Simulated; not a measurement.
**interstitial B in Si: molecular dynamics**

Aim: see whether the interstitial stays in its void or moves on. The start is relaxed first. Runs: 200 steps of 1.5 fs under a Nosé-Hoover thermostat at 1200 K; 270 steps of 1 fs at constant energy, with velocities drawn for 1680 K. The host cell (diamond) has 16 atoms; the extra atom is the last.

All numbers below are computed with an electronic-structure code (DFT PBE, plane waves, PAW, scalar-relativistic, collinear spin).

**1. The starting structure**

The cell holds 17 atoms (BSi16): a = 7.679 Å, b = 7.679 Å, c = 7.679 Å, α = 60.00°, β = 60.00°, γ = 60.00°.

Its coordinates follow in the input file.

**2. Preparing the start**

Input file input.yaml:

```yaml
crystal:
  lattice:
    - [0.0, 5.43, 5.43]
    - [5.43, 0.0, 5.43]
    - [5.43, 5.43, 0.0]
  atoms:
    - { symbol: Si, position: [0.0, 0.0, 0.0] }
    - { symbol: Si, position: [0.125, 0.125, 0.125] }
    - { symbol: Si, position: [0.0, 0.0, 0.5] }
    - { symbol: Si, position: [0.125, 0.125, 0.625] }
    - { symbol: Si, position: [0.0, 0.5, 0.0] }
    - { symbol: Si, position: [0.125, 0.625, 0.125] }
    - { symbol: Si, position: [0.0, 0.5, 0.5] }
    - { symbol: Si, position: [0.125, 0.625, 0.625] }
    - { symbol: Si, position: [0.5, 0.0, 0.0] }
    - { symbol: Si, position: [0.625, 0.125, 0.125] }
    - { symbol: Si, position: [0.5, 0.0, 0.5] }
    - { symbol: Si, position: [0.625, 0.125, 0.625] }
    - { symbol: Si, position: [0.5, 0.5, 0.0] }
    - { symbol: Si, position: [0.625, 0.625, 0.125] }
    - { symbol: Si, position: [0.5, 0.5, 0.5] }
    - { symbol: Si, position: [0.625, 0.625, 0.625] }
    - { symbol: B, position: [0.8700153, 0.3733629, 0.8795313], spin: 1.0 }
magnetization:
  spin_polarized: true
basis:
  ecutwfc: 420.0
kpoints:
  mp_grid: { grid: [2, 2, 2] }
hamiltonian:
  xc: pbe
  pseudopotentials: { kind: paw, paw: { folder: soft_1 } }
scf:
  occupations: { method: fermi_dirac, width: 0.05 }
  lower_state_search: "off"
relax:
  f_tol: 0.08
  max_steps: 25
  adjacent_minimum: "off"
```

Launch:

```bash
$ dft run input.yaml --threads 1 --pin off --max-ram 3072MiB --backend cpu --events-out ev --progress --plain --runs-dir out
```

Output, shortened:

```text
Warning: RAYON_NUM_THREADS=1 ignored (pool sized by the plan → 1); use --threads N
[...]
Pseudopotentials: kind: paw
Pseudopotential: Si, paw, valence charge 4, recommended cutoff 420 eV (normal), <dir>
Pseudopotential: B, paw, valence charge 3, recommended cutoff 420 eV (normal), <dir>
Functional definition: PBE
[...]
Crystal: 17 atoms, lattice volume = 320.206 Å³
Basis set: ecut = 420 eV, 6231 PW (Γ), exchange–correlation on 108×108×108 points (8 copies of the dense FFT grid, shifted against one another)
Bands: 51, of which v1, the nominal top of the filled ones, is band 34 counted from 1 (33 counted from 0)
Symmetry: 1 space group operations
Space group: P1 (ITA 1), of the structure as read, at distance tolerance 6.8e-5 Å
Magnetic group: BNS 1.1 (UNI 1), of the structure as read, at distance tolerance 6.8e-5 Å
k-points: 8
[...]
WARN: the starting moments were not kept: the SCF closed with an absolute magnetisation of 6.8e-4 μB, where they sum to 1 μB in size (1 site). That is at most 0.1 of that sum. Measured as dr2_m measures the in/out step, that magnetisation stands 1.3e-8 eV from none, at or under the [...]
relax step   1: F+E_penalty+E_count = -10323.94061010 eV  Δ(F+E_penalty+E_count) = +0.000e0 eV  max|allowed force component| = 3.442e-1 eV/Å  Δτ_max = 0.0000 Å  (13 SCF iters, dr2 threshold 1.00e-4 eV, accepted)
[...]
relax step   2: F+E_penalty+E_count = -10323.99734918 eV  Δ(F+E_penalty+E_count) = -5.674e-2 eV  max|allowed force component| = 1.528e-1 eV/Å  Δτ_max = 0.0313 Å  (5 SCF iters, dr2 threshold 7.40e-6 eV, accepted)
[...]
relax step   3: F+E_penalty+E_count = -10324.01324615 eV  Δ(F+E_penalty+E_count) = -1.590e-2 eV  max|allowed force component| = 2.758e-2 eV/Å  Δτ_max = 0.0289 Å  (7 SCF iters, accepted)
[...]
spin=Collinear: Resta preconditioning applied to the charge; magnetization (m = ρ↑ − ρ↓) channel mixes plain (no charge-response kernel on spin).
[...]
```

**3. More of the same log: start relaxed**

The log, continued:

```text
relax step   4: F+E_penalty+E_count = -10324.01359342 eV  Δ(F+E_penalty+E_count) = -3.473e-4 eV  max|allowed force component| = 1.738e-2 eV/Å  Δτ_max = 0.0059 Å  (6 SCF iters, accepted)
preconditioner: auto → Resta (q_TF=auto, 2.102 Å⁻¹)  ε∞=5.6  [insulator: Δε(μ)=0.253 eV  Ē_g=7.958 eV  σ=0.050 eV  W_gap=0.85  n_scr=58 (ndim 8)  ℏωp=17.0 eV  f_vac=0.000  D(μ)=1.49/eV (n_scr^D=0)  ε∞_Penn≈5.6]
spin=Collinear: Resta preconditioning applied to the charge; magnetization (m = ρ↑ − ρ↓) channel mixes plain (no charge-response kernel on spin).
the starting moments were not kept: the SCF closed with an absolute magnetisation of 1.6e-5 μB, where they sum to 1 μB in size (1 site). That is at most 0.1 of that sum. Measured as dr2_m measures the in/out step, that magnetisation stands 1.7e-11 eV from none, at or under the dr2_threshold of 1.0e-7 eV: it is no larger than a step whose dr2_m would equal this threshold.
relax step   5: F+E_penalty+E_count = -10324.01376942 eV  Δ(F+E_penalty+E_count) = -1.760e-4 eV  max|allowed force component| = 1.347e-2 eV/Å  Δτ_max = 0.0032 Å  (6 SCF iters, accepted)
preconditioner: auto → Resta (q_TF=auto, 2.102 Å⁻¹)  ε∞=5.6  [insulator: Δε(μ)=0.236 eV  Ē_g=7.958 eV  σ=0.050 eV  W_gap=0.83  n_scr=58 (ndim 8)  ℏωp=17.0 eV  f_vac=0.000  D(μ)=1.56/eV (n_scr^D=0)  ε∞_Penn≈5.6]
spin=Collinear: Resta preconditioning applied to the charge; magnetization (m = ρ↑ − ρ↓) channel mixes plain (no charge-response kernel on spin).
the starting moments were not kept: the SCF closed with an absolute magnetisation of 1.8e-5 μB, where they sum to 1 μB in size (1 site). That is at most 0.1 of that sum. Measured as dr2_m measures the in/out step, that magnetisation stands 2.0e-11 eV from none, at or under the dr2_threshold of 1.0e-7 eV: it is no larger than a step whose dr2_m would equal this threshold.
relax step   6: F+E_penalty+E_count = -10324.01398088 eV  Δ(F+E_penalty+E_count) = -2.115e-4 eV  max|allowed force component| = 1.562e-2 eV/Å  Δτ_max = 0.0108 Å  (7 SCF iters, accepted)
preconditioner: auto → Resta (q_TF=auto, 2.102 Å⁻¹)  ε∞=5.6  [insulator: Δε(μ)=0.218 eV  Ē_g=7.957 eV  σ=0.050 eV  W_gap=0.80  n_scr=58 (ndim 8)  ℏωp=17.0 eV  f_vac=0.000  D(μ)=1.66/eV (n_scr^D=0)  ε∞_Penn≈5.6]
spin=Collinear: Resta preconditioning applied to the charge; magnetization (m = ρ↑ − ρ↓) channel mixes plain (no charge-response kernel on spin).
the starting moments were not kept: the SCF closed with an absolute magnetisation of 2.0e-5 μB, where they sum to 1 μB in size (1 site). That is at most 0.1 of that sum. Measured as dr2_m measures the in/out step, that magnetisation stands 2.4e-11 eV from none, at or under the dr2_threshold of 1.0e-7 eV: it is no larger than a step whose dr2_m would equal this threshold.
relax step   7: F+E_penalty+E_count = -10324.01428505 eV  Δ(F+E_penalty+E_count) = -3.042e-4 eV  max|allowed force component| = 2.029e-2 eV/Å  Δτ_max = 0.0115 Å  (7 SCF iters, accepted)
preconditioner: auto → Resta (q_TF=auto, 2.102 Å⁻¹)  ε∞=5.6  [insulator: Δε(μ)=0.119 eV  Ē_g=7.955 eV  σ=0.050 eV  W_gap=0.53  n_scr=58 (ndim 8)  ℏωp=17.0 eV  f_vac=0.000  D(μ)=2.42/eV (n_scr^D=14)  ε∞_Penn≈5.6]
spin=Collinear: Resta preconditioning applied to the charge; magnetization (m = ρ↑ − ρ↓) channel mixes plain (no charge-response kernel on spin).
the starting moments were not kept: the SCF closed with an absolute magnetisation of 1.9e-5 μB, where they sum to 1 μB in size (1 site). That is at most 0.1 of that sum. Measured as dr2_m measures the in/out step, that magnetisation stands 1.7e-11 eV from none, at or under the dr2_threshold of 1.0e-7 eV: it is no larger than a step whose dr2_m would equal this threshold.
relax step   8: F+E_penalty+E_count = -10324.01725639 eV  Δ(F+E_penalty+E_count) = -2.971e-3 eV  max|allowed force component| = 5.692e-2 eV/Å  Δτ_max = 0.0575 Å  (9 SCF iters, accepted)
preconditioner: auto → Kerker (q_TF=auto, 2.102 Å⁻¹)  [metal: Δε(μ)=0.020 eV  Ē_g=7.957 eV  σ=0.050 eV  W_gap=0.10  n_scr=58 (ndim 8)  ℏωp=17.0 eV  f_vac=0.000  D(μ)=3.19/eV (n_scr^D=14)]
spin=Collinear: Kerker preconditioning applied to the charge; magnetization (m = ρ↑ − ρ↓) channel mixes plain (no charge-response kernel on spin).
the starting moments were not kept: the SCF closed with an absolute magnetisation of 2.0e-5 μB, where they sum to 1 μB in size (1 site). That is at most 0.1 of that sum. Measured as dr2_m measures the in/out step, that magnetisation stands 2.4e-11 eV from none, at or under the dr2_threshold of 1.0e-7 eV: it is no larger than a step whose dr2_m would equal this threshold.
relax step   9: F+E_penalty+E_count = -10324.03171751 eV  Δ(F+E_penalty+E_count) = -1.446e-2 eV  max|allowed force component| = 1.485e-1 eV/Å  Δτ_max = 0.1027 Å  (10 SCF iters, accepted)
preconditioner: auto → Resta (q_TF=auto, 2.102 Å⁻¹)  ε∞=5.5  [insulator: Δε(μ)=0.133 eV  Ē_g=7.965 eV  σ=0.050 eV  W_gap=0.58  n_scr=58 (ndim 8)  ℏωp=17.0 eV  f_vac=0.000  D(μ)=2.27/eV (n_scr^D=8)  ε∞_Penn≈5.5]
spin=Collinear: Resta preconditioning applied to the charge; magnetization (m = ρ↑ − ρ↓) channel mixes plain (no charge-response kernel on spin).
the starting moments were not kept: the SCF closed with an absolute magnetisation of 2.0e-4 μB, where they sum to 1 μB in size (1 site). That is at most 0.1 of that sum. Measured as dr2_m measures the in/out step, that magnetisation stands 2.3e-9 eV from none, at or under the dr2_threshold of 2.2e-5 eV: it is no larger than a step whose dr2_m would equal this threshold.
relax step  10: F+E_penalty+E_count = -10324.06827102 eV  Δ(F+E_penalty+E_count) = -3.655e-2 eV  max|allowed force component| = 1.602e-1 eV/Å  Δτ_max = 0.1762 Å  (8 SCF iters, dr2 threshold 2.21e-5 eV, accepted)
preconditioner: auto → Kerker (q_TF=auto, 2.102 Å⁻¹)  [metal: Δε(μ)=0.028 eV  Ē_g=7.973 eV  σ=0.050 eV  W_gap=0.14  n_scr=58 (ndim 8)  ℏωp=17.0 eV  f_vac=0.000  D(μ)=4.22/eV (n_scr^D=14)]
spin=Collinear: Kerker preconditioning applied to the charge; magnetization (m = ρ↑ − ρ↓) channel mixes plain (no charge-response kernel on spin).
the starting moments were not kept: the SCF closed with an absolute magnetisation of 3.3e-4 μB, where they sum to 1 μB in size (1 site). That is at most 0.1 of that sum. Measured as dr2_m measures the in/out step, that magnetisation stands 4.3e-9 eV from none, at or under the dr2_threshold of 2.6e-5 eV: it is no larger than a step whose dr2_m would equal this threshold.
relax step  11: F+E_penalty+E_count = -10324.06697813 eV  Δ(F+E_penalty+E_count) = +1.293e-3 eV  max|allowed force component| = 3.004e-1 eV/Å  Δτ_max = 0.1930 Å  (8 SCF iters, dr2 threshold 2.57e-5 eV, rejected (line search))
preconditioner: auto → Kerker (q_TF=auto, 2.102 Å⁻¹)  [metal: Δε(μ)=0.116 eV  Ē_g=7.973 eV  σ=0.050 eV  W_gap=0.50  n_scr=58 (ndim 8)  ℏωp=17.0 eV  f_vac=0.000  D(μ)=2.89/eV (n_scr^D=14)]
spin=Collinear: Kerker preconditioning applied to the charge; magnetization (m = ρ↑ − ρ↓) channel mixes plain (no charge-response kernel on spin).
preconditioner: auto → Resta (q_TF=auto, 2.102 Å⁻¹)  ε∞=5.5  [insulator: Δε(μ)=0.118 eV  Ē_g=7.971 eV  σ=0.050 eV  W_gap=0.51  n_scr=58 (ndim 8)  ℏωp=17.0 eV  f_vac=0.000  D(μ)=2.87/eV (n_scr^D=14)  ε∞_Penn≈5.5]
spin=Collinear: Resta preconditioning applied to the charge; magnetization (m = ρ↑ − ρ↓) channel mixes plain (no charge-response kernel on spin).
the starting moments were not kept: the SCF closed with an absolute magnetisation of 2.4e-5 μB, where they sum to 1 μB in size (1 site). That is at most 0.1 of that sum. Measured as dr2_m measures the in/out step, that magnetisation stands 3.4e-11 eV from none, at or under the dr2_threshold of 1.0e-7 eV: it is no larger than a step whose dr2_m would equal this threshold.
relax step  12: F+E_penalty+E_count = -10324.08016634 eV  Δ(F+E_penalty+E_count) = -1.190e-2 eV  max|allowed force component| = 4.100e-2 eV/Å  Δτ_max = 0.0943 Å  (9 SCF iters, accepted)
Magnetization: -0.0000 μB (33.5000 up, 33.5000 down)
Absolute magnetization: 0.0000 μB (∫|ρ↑−ρ↓|, with the PAW one-centre terms)
Spin contamination: 0.0000 ħ² per cell (⟨S²⟩ above its minimum at these occupations)
Per-site moments (μB) at R_I (Å): [(5.869864677477499e-8, 0.8920127420502818), (-7.775963258570644e-7, 0.9625144057141413), (4.530772951100344e-8, 0.9625144057141413), (-4.690647442450608e-8, 0.9637381967356505), (-1.1823353909369928e-7, 0.9641214181968937), (-3.6820522664615033e-7, 0.9762269664336095), (6.787299136589413e-8, 0.9636720000332613), (-8.70735331946499e-8, 0.9639794430299841), (-4.3162258544641416e-7, 0.9684236277789099), (-4.5948891395375635e-8, 0.9347652104330612), (-8.766373364223026e-8, 0.9623235361482451), (1.261869248427243e-7, 0.9674633946547516), (6.973090673846185e-8, 0.8796261356652743), (-8.049867593334381e-7, 0.9630619151140754), (4.822714801602973e-8, 0.9630619151140754), (-6.844480074211643e-8, 0.9636720000332613), (-3.5127578030508016e-6, 0.8796261356652743)]
Free energy (F): -10324.080166 eV
[...]
Harris-Foulkes:  -10324.080166 eV  (|F-HF|=5.09e-11)
Internal energy: -10324.054816 eV  (E = F + TS)
E sigma→0 (E₀):  -10324.067491 eV
Entropy (-TS):   -0.025350 eV (-1.491 meV/atom)
Fermi energy:    6.904987 eV
--- Per-component energies (eV) ---
  E_band       = 95.647387
  E_kinetic    = 700.243191
  E_local      = -428.357144  (includes V_loc(G=0)·N_el)
  E_nonlocal   = 374.920655
  E_hartree    = 139.721903
  E_xc         = -935.836575
  E_vxc        = -802.352647  (∫ρ·V_xc dr)
  E_paw        = -8263.490658  (= ΣΔE_a)
  E_vpaw       = -28.251087  (= ΣTr[D̂ρ^β])
  E_aug_tail   = 0.000605  (compensation charges beyond the density's cutoff)
  E_ewald      = -1911.256792
  E_smearing   = -0.025350  (= −TS)
  E_closure    = 0.000000  (closes the sum)
  Σ components = -10324.080166   (vs F -10324.080166, Δ=0.00e0)
--- Forces (eV/Å), atoms counted from 1 ---
  atom   1  Si     0.01314838    -0.00774946     0.01762787
  atom   2  Si    -0.00366342     0.01674429     0.00334834
  atom   3  Si    -0.01433045     0.02174460     0.00086777
  atom   4  Si     0.01899613    -0.01333407     0.00072372
  atom   5  Si    -0.02246088    -0.01127297    -0.00582093
  atom   6  Si     0.01521565     0.00382134    -0.03521583
  atom   7  Si    -0.02534009    -0.01898604     0.04100069
  atom   8  Si    -0.00315220    -0.00723909    -0.02110947
  atom   9  Si     0.01769416     0.01118213    -0.00377933
  atom  10  Si    -0.00626567     0.00254114    -0.00967798
  atom  11  Si     0.00421624    -0.00350973    -0.01163846
  atom  12  Si    -0.00186103     0.00176393     0.02495599
  atom  13  Si     0.00466837    -0.00920821     0.00329335
  atom  14  Si     0.02005964     0.00019988     0.00697679
  atom  15  Si     0.02116005    -0.01358729    -0.00858451
  atom  16  Si    -0.01668041     0.01046807     0.00879322
  atom  17  B     -0.02140478     0.01642142    -0.01176132
  max |Σ_I F_I| component: 2.99e-7 eV/Å
--- Relaxed structure (12 steps of the walk, 11 accepted, 0 SCFs on fresh bases) ---
  F+E_penalty+E_count = -10324.08016634 eV   max|allowed force component| = 4.100e-2 eV/Å
  atoms:
    - { symbol: Si, position: [0.009462457664295558, 0.005528462580986587, -0.009868134602300405] }
    - { symbol: Si, position: [0.13239623066355288, 0.1225758313502774, 0.12472445457628761] }
    - { symbol: Si, position: [0.004508674910788143, -0.0003096185303122648, 0.49684752954684513] }
    - { symbol: Si, position: [0.1312622627904276, 0.12605759518977053, 0.6167141653450191] }
    - { symbol: Si, position: [-0.002018090213217527, 0.4953316810031795, -0.008733881097220397] }
    - { symbol: Si, position: [0.116791342043147, 0.6222134888274772, 0.12711084002305995] }
    - { symbol: Si, position: [-0.0019474025055839506, 0.49844558691873303, 0.5044250213006987] }
    - { symbol: Si, position: [0.1280393403257643, 0.6266915832108773, 0.6187571885774562] }
    - { symbol: Si, position: [0.5067649807184063, 0.0034430548583943565, -0.0055879575171357] }
    - { symbol: Si, position: [0.6277836815030831, 0.12811392491333978, 0.12407335400810182] }
    - { symbol: Si, position: [0.5044424711888078, 0.003976996898538532, 0.4961453734597453] }
    - { symbol: Si, position: [0.6302687924077509, 0.12843770525046316, 0.6199162545463989] }
    - { symbol: Si, position: [0.49993126523908826, 0.5109534918602582, -0.0095767348102207] }
    - { symbol: Si, position: [0.6248111462117285, 0.6284560245002369, 0.12374111336368332] }
    - { symbol: Si, position: [0.501130559978063, 0.5026363603896177, 0.4960947101284966] }
    - { symbol: Si, position: [0.625681745264176, 0.6307188128632161, 0.6166564227172906] }
    - { symbol: B, position: [0.8307058418097233, 0.34009191791494664, 0.9480915804337952] }
```

Wall time 91 s (1 thread of Intel Xeon 6975P-C (Granite Rapids), shared host); peak memory 0.7 GiB.

Relaxation path:

| step | energy from step 1 (eV/cell) | largest force component (eV/Å) |
| --- | --- | --- |
| 1 | 0.0000 | 0.3442 |
| 2 | -0.0567 | 0.1528 |
| 3 | -0.0726 | 0.0276 |
| 4 | -0.0730 | 0.0174 |
| 5 | -0.0732 | 0.0135 |
| 6 | -0.0734 | 0.0156 |
| 7 | -0.0737 | 0.0203 |
| 8 | -0.0766 | 0.0569 |
| 9 | -0.0911 | 0.1485 |
| 10 | -0.1277 | 0.1602 |
| 11x | -0.1264 | 0.3004 |
| 12 | -0.1396 | 0.0410 |

Step 1 is the start. 1 step was tried and not accepted (11; marked x where the table lists them).

Largest move: B17, 0.47 Å.

**4. Run 1**

200 steps of 1.5 fs under a Nosé-Hoover thermostat at 1200 K, from the relaxed start.

Input file input.yaml:

```yaml
crystal:
  lattice:
    - [0.0, 5.43, 5.43]
    - [5.43, 0.0, 5.43]
    - [5.43, 5.43, 0.0]
  atoms:
    - { symbol: Si, position: [0.00946246, 0.00552846, -0.00986813] }
    - { symbol: Si, position: [0.13239623, 0.12257583, 0.12472445] }
    - { symbol: Si, position: [0.00450867, -0.00030962, 0.49684753] }
    - { symbol: Si, position: [0.13126226, 0.1260576, 0.61671417] }
    - { symbol: Si, position: [-0.00201809, 0.49533168, -0.00873388] }
    - { symbol: Si, position: [0.11679134, 0.62221349, 0.12711084] }
    - { symbol: Si, position: [-0.0019474, 0.49844559, 0.50442502] }
    - { symbol: Si, position: [0.12803934, 0.62669158, 0.61875719] }
    - { symbol: Si, position: [0.50676498, 0.00344305, -0.00558796] }
    - { symbol: Si, position: [0.62778368, 0.12811392, 0.12407335] }
    - { symbol: Si, position: [0.50444247, 0.003977, 0.49614537] }
    - { symbol: Si, position: [0.63026879, 0.12843771, 0.61991625] }
    - { symbol: Si, position: [0.49993127, 0.51095349, -0.00957673] }
    - { symbol: Si, position: [0.62481115, 0.62845602, 0.12374111] }
    - { symbol: Si, position: [0.50113056, 0.50263636, 0.49609471] }
    - { symbol: Si, position: [0.62568175, 0.63071881, 0.61665642] }
    - { symbol: B, position: [0.83070584, 0.34009192, 0.94809158] }
magnetization:
  spin_polarized: true
basis:
  ecutwfc: 420.0
kpoints:
  mp_grid: { grid: [2, 2, 2] }
hamiltonian:
  xc: pbe
  pseudopotentials: { kind: paw, paw: { folder: soft_1 } }
scf:
  occupations: { method: fermi_dirac, width: 0.05 }
  lower_state_search: "off"
  max_iter: 73
md:
  timestep: 1.5
  n_steps: 200
  ensemble: nvt_nose_hoover
  temperature: 1200.0
  initial_velocities: maxwell_boltzmann
  seed: 417588
  nose_hoover: { tau: 5.0, chain_length: 1 }
```

Launch:

```bash
$ dft run input.yaml --threads 1 --pin off --max-ram 3072MiB --backend cpu --events-out ev --progress --plain --runs-dir out
```

Output, shortened:

```text
Warning: md: disabling space-group detection — thermal motion breaks the input geometry's symmetry, so no spatial operation reduces the k-mesh or symmetrises the density; time reversal is kept, so that k and −k are solved as one point where they differ and the mesh holds both, and exact [...]
Warning: RAYON_NUM_THREADS=1 ignored (pool sized by the plan → 1); use --threads N
[...]
Pseudopotentials: kind: paw
Pseudopotential: Si, paw, valence charge 4, recommended cutoff 420 eV (normal), <dir>
Pseudopotential: B, paw, valence charge 3, recommended cutoff 420 eV (normal), <dir>
Functional definition: PBE
[...]
md step     6: t =     9.00 fs  T =   958.6 K  F+E_penalty+E_count = -10323.22790164 eV  E_kin = 1.982467 eV  conserved = -10321.59507377 eV  (6 SCF iters)
[...]
md step     9: t =    13.50 fs  T =  1034.2 K  F+E_penalty+E_count = -10322.46545543 eV  E_kin = 2.138831 eV  conserved = -10321.59136976 eV  (6 SCF iters)
md step    10: t =    15.00 fs  T =  1150.3 K  F+E_penalty+E_count = -10322.22905250 eV  E_kin = 2.378918 eV  conserved = -10321.59030857 eV  (6 SCF iters)
md step    11: t =    16.50 fs  T =  1319.4 K  F+E_penalty+E_count = -10322.02369200 eV  E_kin = 2.728744 eV  conserved = -10321.58956758 eV  (6 SCF iters)
```

**5. More of the same log: dynamics from the start**

Output, continued, shortened:

```text
md step    12: t =    18.00 fs  T =  1524.3 K  F+E_penalty+E_count = -10321.86306848 eV  E_kin = 3.152556 eV  conserved = -10321.58928337 eV  (6 SCF iters)
[...]
md step    28: t =    42.00 fs  T =  1515.9 K  F+E_penalty+E_count = -10322.29232458 eV  E_kin = 3.135075 eV  conserved = -10321.59518084 eV  (7 SCF iters)
[...]
  atom   4  Si    -0.78418395    -0.18555302    -0.57105471
  atom   5  Si    -0.02383649     0.10963283     0.08699713
  atom   6  Si    -0.15501560     0.19566208     0.50643625
  atom   7  Si    -0.12955733    -0.79920644    -0.22051363
  atom   8  Si    -0.25413816    -0.92887101     1.78178268
[...]
--- MD trajectory: 200 steps, t = 0.0 → 300.0 fs ---
  final state: T = 1592.9 K   F+E_penalty+E_count = -10320.70426818 eV   E_kin = 3.294366 eV
  conserved energy: peak-to-peak 9.099e-3 eV (5.352e-4 eV/atom) over 300.0 fs
```

Wall time 11 min (1 thread of Intel Xeon 6975P-C (Granite Rapids), shared host); peak memory 0.65 GiB.

(Part 1 of 3 ends here.)
